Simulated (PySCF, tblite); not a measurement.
**C₂H₈BrFSi₂: geometry, infrared bands and NMR shifts**

Wanted: the infrared bands and NMR shifts of C₂H₈BrFSi₂ (`F[C@@H]([SiH3])[C@@H]([SiH3])Br`), by calculation.

The runs use tblite 0.8.0 and PySCF 2.14.0, with density-fitted response routines of our own; the level of theory stands in each step. All values are computed, except where a source is named. Atoms are numbered from 0 throughout.

### 1 The molecule as given

14 atoms, charge 0, multiplicity 1; geometry from: force field or distance geometry start.

Bonds of the start (Å): F0–C1 1.38, C1–Si2 1.88, C1–C3 1.52, C3–Si4 1.88, C3–Br5 1.94, C1–H6 1.09, Si2–H7 1.48, Si2–H8 1.47, Si2–H9 1.46, C3–H10 1.12, Si4–H11 1.46, Si4–H12 1.48, Si4–H13 1.44.

### 2 Geometry optimisation with GFN2-xTB

Job settings and geometry (Å):

```
{"job": {"kind": "relax", "xc": "GFN2-xTB", "basis": "xTB"}, "charge": 0, "multiplicity": 1}
F      0.023500     1.301800    -1.096300
C      0.464900     0.089000    -0.597700
Si     2.160400     0.410400     0.139700
C     -0.459700    -0.211200     0.568400
Si    -2.190000    -0.315600    -0.157000
Br    -0.041100    -1.911100     1.404100
H      0.447300    -0.665700    -1.381900
H      2.041300     1.219300     1.378800
H      2.858700    -0.859700     0.379200
H      2.882100     1.204400    -0.854000
H     -0.392500     0.614100     1.316800
H     -2.143500    -1.341100    -1.201200
H     -2.469200     0.993000    -0.782500
H     -3.182900    -0.527800     0.861500
```

The run is started by

```console
> OMP_NUM_THREADS=1 python probes_run.py task.json out
```

This one command runs all jobs of the session in turn.

Standard output:

```text
step      E/eV     max force
  0    -561.12279    1.605
  1    -561.20798    1.010
  2    -561.29075    0.538
  3    -561.31547    0.451
  4    -561.34160    0.288
  5    -561.35017    0.242
  6    -561.35940    0.230
  7    -561.36670    0.205
  8    -561.37564    0.253
  9    -561.38330    0.183
 10    -561.38872    0.173
 11    -561.39199    0.149
 12    -561.39491    0.189
 13    -561.39798    0.179
 14    -561.40077    0.142
 15    -561.40302    0.141
 16    -561.40473    0.088
 17    -561.40592    0.089
 18    -561.40666    0.064
 19    -561.40716    0.058
 20    -561.40760    0.059
 21    -561.40809    0.064
 22    -561.40857    0.063
 23    -561.40894    0.045
 24    -561.40920    0.048
 25    -561.40941    0.037
 26    -561.40962    0.042
 27    -561.40980    0.049
 28    -561.40992    0.033
 29    -561.40998    0.023
 30    -561.41004    0.029
 31    -561.41012    0.030
 32    -561.41022    0.036
 33    -561.41032    0.029
 34    -561.41040    0.024
 35    -561.41047    0.025
 36    -561.41056    0.032
 37    -561.41067    0.037
 38    -561.41078    0.034
 39    -561.41088    0.028
 40    -561.41098    0.024
 41    -561.41107    0.027
 42    -561.41114    0.021
 43    -561.41119    0.016
 44    -561.41123    0.014
 45    -561.41126    0.015
 46    -561.41130    0.015
 47    -561.41133    0.017
 48    -561.41136    0.016
 49    -561.41139    0.017
 50    -561.41141    0.011
 51    -561.41142    0.010
```

Along the way: (not every step is listed)

| step | energy from step 0 (eV) | largest force (eV/Å) |
| --- | --- | --- |
| 0 | 0.0000 | 1.6047 |
| 1 | -0.0852 | 1.0098 |
| 2 | -0.1680 | 0.5376 |
| 3 | -0.1927 | 0.4514 |
| 4 | -0.2188 | 0.2878 |
| 5 | -0.2274 | 0.2419 |
| 6 | -0.2366 | 0.2305 |
| 7 | -0.2439 | 0.2049 |
| 8 | -0.2528 | 0.2529 |
| 11 | -0.2692 | 0.1492 |
| 14 | -0.2780 | 0.1415 |
| 17 | -0.2831 | 0.0891 |
| 20 | -0.2848 | 0.0590 |
| 23 | -0.2862 | 0.0447 |
| 26 | -0.2868 | 0.0417 |
| 29 | -0.2872 | 0.0227 |
| 32 | -0.2874 | 0.0364 |
| 35 | -0.2877 | 0.0252 |
| 38 | -0.2880 | 0.0344 |
| 41 | -0.2883 | 0.0266 |
| 44 | -0.2884 | 0.0143 |
| 46 | -0.2885 | 0.0146 |
| 47 | -0.2885 | 0.0172 |
| 48 | -0.2886 | 0.0158 |
| 49 | -0.2886 | 0.0166 |
| 50 | -0.2886 | 0.0106 |
| 51 | -0.2886 | 0.0095 |

Distances of close pairs at the start and the end, largest changes first:

| bond | before (Å) | after (Å) | change (Å) |
| --- | --- | --- | --- |
| C1–Si2 | 1.877 | 1.929 | +0.052 |
| C3–Si4 | 1.879 | 1.920 | +0.041 |
| C3–H10 | 1.116 | 1.091 | -0.025 |
| Si4–H13 | 1.438 | 1.461 | +0.023 |
| Si2–H7 | 1.485 | 1.463 | -0.022 |
| Si4–H12 | 1.477 | 1.458 | -0.019 |
| C3–Br5 | 1.940 | 1.951 | +0.011 |
| Si2–H8 | 1.469 | 1.458 | -0.011 |

The end geometry stands in the next job.

### 3 Vibrational analysis with GFN2-xTB

Job settings and geometry (Å):

```
{"job": {"kind": "ir", "xc": "GFN2-xTB", "basis": "xTB"}, "charge": 0, "multiplicity": 1}
F      0.126293     1.325805    -1.189188
C      0.521461     0.156659    -0.540848
Si     2.299653     0.421507     0.157889
C     -0.535155    -0.145781     0.502943
Si    -2.316163    -0.305906    -0.195844
Br    -0.062747    -1.839982     1.347009
H      0.505351    -0.618145    -1.318015
H      2.144273     1.180646     1.398843
H      2.900207    -0.885938     0.395277
H      3.013315     1.186579    -0.858034
H     -0.483653     0.596327     1.301487
H     -2.266356    -1.388738    -1.176617
H     -2.684496     0.973730    -0.789148
H     -3.162660    -0.657235     0.942079
```

Standard output:

```text
mode    cm-1     km/mol
  1      16.2      2.46
  2      84.7      1.65
  3     116.0      1.86
  4     133.0      2.45
  5     146.7      0.33
  6     212.3      4.07
  7     250.2      5.72
  8     296.3      6.02
  9     323.4     16.94
 10     505.9      4.84
 11     532.7      7.17
 12     558.7     93.34
 13     573.0    110.88
 14     682.5     38.17
 15     722.3     33.12
 16     752.9     27.51
 17     757.3      8.87
 18     760.0    281.96
 19     765.2    224.78
 20     773.0    128.53
 21     778.5    717.05
 22     792.3     13.74
 23     997.9     51.90
 24    1097.1      1.15
 25    1137.2     39.23
 26    1160.0     10.23
 27    1263.3      9.89
 28    1312.2      1.10
 29    2283.0    168.17
 30    2298.6    184.27
 31    2306.3    249.42
 32    2325.8    200.42
 33    2329.3    153.22
 34    2335.6    507.97
 35    2900.5     38.54
 36    2953.7     20.39
```

The strongest bands and the atoms that carry them (share of the mass-weighted mode):

| cm⁻¹ | km/mol | atoms |
| --- | --- | --- |
| 760 | 282.0 | H7 25 %, H12 22 %, H11 17 %, H8 16 % |
| 765 | 224.8 | H9 36 %, H8 24 %, H13 16 % |
| 778 | 717.0 | H11 17 %, H13 16 %, H12 16 %, H7 15 % |
| 2283 | 168.2 | H7 96 % |
| 2299 | 184.3 | H11 94 % |
| 2306 | 249.4 | H13 94 % |
| 2326 | 200.4 | H9 67 %, H8 30 % |
| 2336 | 508.0 | H12 83 % |

### 4 Nuclear shieldings: PBE0/pcSseg-1

Same as in step 3 but for these lines:

```diff
@@ -1,2 +1,2 @@
-{"job": {"kind": "ir", "xc": "GFN2-xTB", "basis": "xTB"}, "charge": 0, "multiplicity": 1}
+{"job": {"kind": "nmr", "xc": "PBE0", "basis": "pcSseg-1"}, "charge": 0, "multiplicity": 1}
 F      0.126293     1.325805    -1.189188
```

Method: GIAO PBE0/pcSseg-1 NMR shielding, non-relativistic, gas phase.

Standard output:

```text
coarse grid: 55592 points
cycle   1  E = -3332.8901867197  dE = -9.263e-01  |g| = 8.039e-01  |ddm| = 3.379e+00
cycle   2  E = -3332.8650447828  dE =  2.514e-02  |g| = 7.195e-01  |ddm| = 7.968e-01
cycle   3  E = -3332.9216001668  dE = -5.656e-02  |g| = 2.412e-01  |ddm| = 6.451e-01
cycle   4  E = -3332.9301962916  dE = -8.596e-03  |g| = 3.622e-02  |ddm| = 1.650e-01
cycle   5  E = -3332.9303017524  dE = -1.055e-04  |g| = 1.041e-02  |ddm| = 2.904e-02
cycle   6  E = -3332.9303257015  dE = -2.395e-05  |g| = 3.102e-03  |ddm| = 1.355e-02
cycle   7  E = -3332.9303282779  dE = -2.576e-06  |g| = 6.424e-04  |ddm| = 3.561e-03
final grid: 113928 points
cycle   8  E = -3332.9303248508  dE = -2.422e-08  |g| = 7.552e-04  |ddm| = 2.318e-03
cycle   9  E = -3332.9303247599  dE =  9.085e-08  |g| = 9.598e-04  |ddm| = 1.551e-03
cycle  10  E = -3332.9303249706  dE = -2.107e-07  |g| = 1.331e-04  |ddm| = 8.604e-04
cycle  11  E = -3332.9303249743  dE = -3.654e-09  |g| = 1.042e-05  |ddm| = 1.339e-04
cycle  12  E = -3332.9303249743  dE = -1.728e-11  |g| = 5.959e-06  |ddm| = 1.755e-05
converged SCF energy = -3332.9303249743

GIAO shielding tensors (ppm)
atom      isotropic    diamagn.    paramagn.     s11        s22        s33       span
  0 F      383.072     475.098     -92.026    325.076    379.230    444.912    119.836
  1 C       95.533     246.022    -150.489     50.482     74.425    161.693    111.211
  2 Si     411.815     879.155    -467.340    370.402    413.042    452.000     81.597
  3 C      143.363     251.327    -107.964    117.074    143.219    169.794     52.720
  4 Si     408.401     879.170    -470.769    372.851    397.535    454.817     81.966
  5 Br    2311.535    3124.256    -812.721   1916.543   2071.269   2946.794   1030.251
  6 H       26.915      30.965      -4.050     24.531     27.121     29.093      4.562
  7 H       27.863      28.882      -1.020     24.486     26.869     32.233      7.747
  8 H       27.154      28.504      -1.349     22.454     27.411     31.598      9.145
  9 H       27.626      28.475      -0.849     24.049     25.482     33.346      9.297
 10 H       28.308      31.916      -3.609     24.353     26.518     34.052      9.699
 11 H       27.854      28.806      -0.952     24.453     26.426     32.683      8.230
 12 H       27.227      28.660      -1.433     22.715     25.733     33.234     10.519
 13 H       27.649      28.631      -0.982     23.692     26.106     33.148      9.456
```

Wall time 30 s (1 thread of Arm Neoverse V1, shared host); peak memory 0.79 GiB.

The references, computed at this level on geometries of the same kind, shield at (ppm): 1H TMS 31.72, 13C TMS 186.9, 29Si TMS 349.2, 19F CFCl3 170.9, 79Br HBr 2622. Their shielding less the atom's gives the shift. The references are single molecules in the gas phase, so shifts against H2O, NH3, PH3, H3PO4 or CFCl3 are not on the usual liquid scales and can be off by tens of ppm. Atoms listed in one row are averaged.

| atoms | environment | σ (ppm) | δ (ppm) | δ scaled to CDCl3 |
| --- | --- | --- | --- | --- |
| C1 | sp3 CH bonded to F and Si | 95.5 | 91.4 | 87.3 |
| C3 | sp3 CH bonded to Br and Si | 143.4 | 43.6 | 25.8 |
| H6 | hydrogen on an sp3 CH bonded to F and Si | 26.91 | 4.80 | 4.63 |
| H7, H8, H9 | hydrogen on a silicon bonded to C | 27.55 | 4.17 | – |
| H11, H12, H13 | hydrogen on a silicon bonded to C | 27.58 | 4.14 | – |
| H10 | hydrogen on an sp3 CH bonded to Br and Si | 28.31 | 3.41 | 3.32 |
| F0 | fluorine on an sp3 carbon | 383.1 | -212.1 | – |
| Si4 | silicon bonded to C, 3 H | 408.4 | -59.2 | – |
| Si2 | silicon bonded to C, 3 H | 411.8 | -62.7 | – |
| Br5 | bromine bonded to C | 2312 | 311 | – |

The scaled column applies a straight-line fit of computed shieldings to shifts measured in CDCl3, with any fitted terms for Cl, Br or S neighbours, and one for carbons that bear F (root-mean-square error 0.16 ppm for H, 1.9 ppm for C).

Charges from the same density, by scheme (e):

| atoms | Mulliken | IAO | Hirshfeld | ESP fit |
| --- | --- | --- | --- | --- |
| F0 | -0.34 | -0.33 | -0.11 | -0.19 |
| C1 | -0.02 | -0.08 | -0.03 | 0.04 |
| Si2 | 0.52 | 0.59 | 0.30 | 0.32 |
| C3 | -0.51 | -0.41 | -0.10 | -0.57 |
| Si4 | 0.57 | 0.61 | 0.30 | 0.43 |
| Br5 | -0.14 | -0.05 | 0.00 | -0.04 |

Mayer bond orders: F0–C1 0.83, C1–Si2 0.84, C1–C3 0.96, C3–Si4 0.80, C3–Br5 0.99.

### 5 Results

```
                                                              quantity                       value
                             strongest single infrared mode (GFN2-xTB)        778 cm⁻¹, 717 km/mol
                                          zero-point energy (GFN2-xTB)               53.2 kcal/mol
                                13C shifts against TMS (PBE0/pcSseg-1)              91.4, 43.6 ppm
1H shifts against TMS (PBE0/pcSseg-1, means over atoms taken as alike)  4.80, 4.17, 4.14, 3.41 ppm
                              19F shifts against CFCl3 (PBE0/pcSseg-1)                  -212.1 ppm
                               29Si shifts against TMS (PBE0/pcSseg-1)            -59.2, -62.7 ppm
                               79Br shifts against HBr (PBE0/pcSseg-1)                     311 ppm
```

In words: Relaxing lowered the energy by 0.289 eV in 51 steps; the close pair that moved most is C1–Si2, from 1.877 to 1.929 Å. No mode is imaginary among the 36: a minimum at this level. The strongest single mode, at 778 cm⁻¹, has its largest shares on H11, H13, H12 and H7 (the list is cut at 4 atoms). Unscaled tight-binding wavenumbers are off by several per cent, some by more. Its intensities can rank the bands wrongly. C3 stands next to heavy halogen, whose spin-orbit shielding this run leaves out, so the computed shift lies too far downfield, most of all for carbon beside Br or I. C1 (sp3 CH bonded to F and Si) lies farthest downfield among carbon, at 91.4 ppm; deshielded by the electronegative neighbour. H6 (hydrogen on an sp3 CH bonded to F and Si) lies farthest downfield among hydrogen, at 4.80 ppm; its carbon carries F, an electronegative neighbour. At PBE0/pcSseg-1: Shielding is most anisotropic at Br5 (span 1030 ppm, paramagnetic term -813 ppm). Spin-orbit coupling is left out, which matters for shieldings and couplings at and beside the heavy atoms.
